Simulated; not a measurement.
# SnO2: the cost of one run

Program: an electronic-structure code. Level of theory: DFT PBE+D3(BJ), scalar-relativistic, plane waves, PAW. These are calculated values, not measurements.

17 further runs of the same task are left out: 17 set aside as unsound or not needed.

## Step 1: The starting structure

It takes space group P-3m1 (No. 164, trigonal). The conventional cell has a = 2.958 Å, b = 2.958 Å, c = 32.000 Å, α = 90.00°, β = 90.00°, γ = 120.00°. Around Sn (site symmetry -3m) lie 6 O at 1.95 Å. Around O (site symmetry 3m) lie 3 Sn at 1.95 Å.

Structure file:

```cif
data_structure
_symmetry_space_group_name_H-M 'P-3m1'
_symmetry_Int_Tables_number 164
_cell_length_a 2.9580
_cell_length_b 2.9580
_cell_length_c 32.0000
_cell_angle_alpha 90.000
_cell_angle_beta 90.000
_cell_angle_gamma 120.000
_cell_volume 242.48
loop_
_atom_site_label
_atom_site_type_symbol
_atom_site_symmetry_multiplicity
_atom_site_Wyckoff_symbol
_atom_site_fract_x
_atom_site_fract_y
_atom_site_fract_z
_atom_site_occupancy
Sn1 Sn 1 b 0.00000 0.00000 0.50000 1
O1 O 2 d 0.33333 0.66667 0.52953 1
```

This is the geometry of the first run shown, built on a cell relaxed beforehand with the same method.

## Step 2: Plan of the line

Atoms count from 1 in the order of the input.

The lattice constant and the thickness of a sheet are varied, nothing relaxed.

- lattice constant a of the sheet (both vectors scaled alike): 7 values from 2.958 to 3.472 Å
- thickness: height of O2 above O3, all heights scaled alike: 7 values from 1.820 to 2.242 Å

Nothing else is relaxed. Points are written as (first, second).

## Step 3: Grid point (2.958 Å, 1.890 Å)

Along c the cell is not periodic, so the sheet has no images above or below.

File input.yaml:

```yaml
crystal:
  lattice:
    - [2.958, 0.0, 0.0]
    - [-1.479, 2.5617031444, 0.0]
    - [0.0, 0.0, 32.0]
  atoms:
    - { symbol: Sn, position: [0.0, 0.0, 0.5] }
    - { symbol: O, position: [0.3333333333, 0.6666666667, 0.52953125] }
    - { symbol: O, position: [0.6666666667, 0.3333333333, 0.47046875] }
  periodic: [true, true, false]
basis:
  ecutwfc: 420
kpoints:
  mp_grid: { grid: [9, 9, 1] }
hamiltonian:
  xc: pbe
  pseudopotentials: { kind: paw, paw: { folder: soft_1 } }
  dispersion: d3bj
scf:
  occupations: { method: gaussian, width: 0.02 }
output:
  forces: true
  stress: true
  eigenvalues: true
```

Run with:

```sh
$ dft run input.yaml --threads 1 --pin off --max-ram 3072MiB --backend cpu --events-out ev --progress --plain --runs-dir out
```

Q: Estimate wall time and peak memory on 1 thread of Arm Neoverse V1, shared host.

About 4.2 s, with a peak of 0.4 GiB.
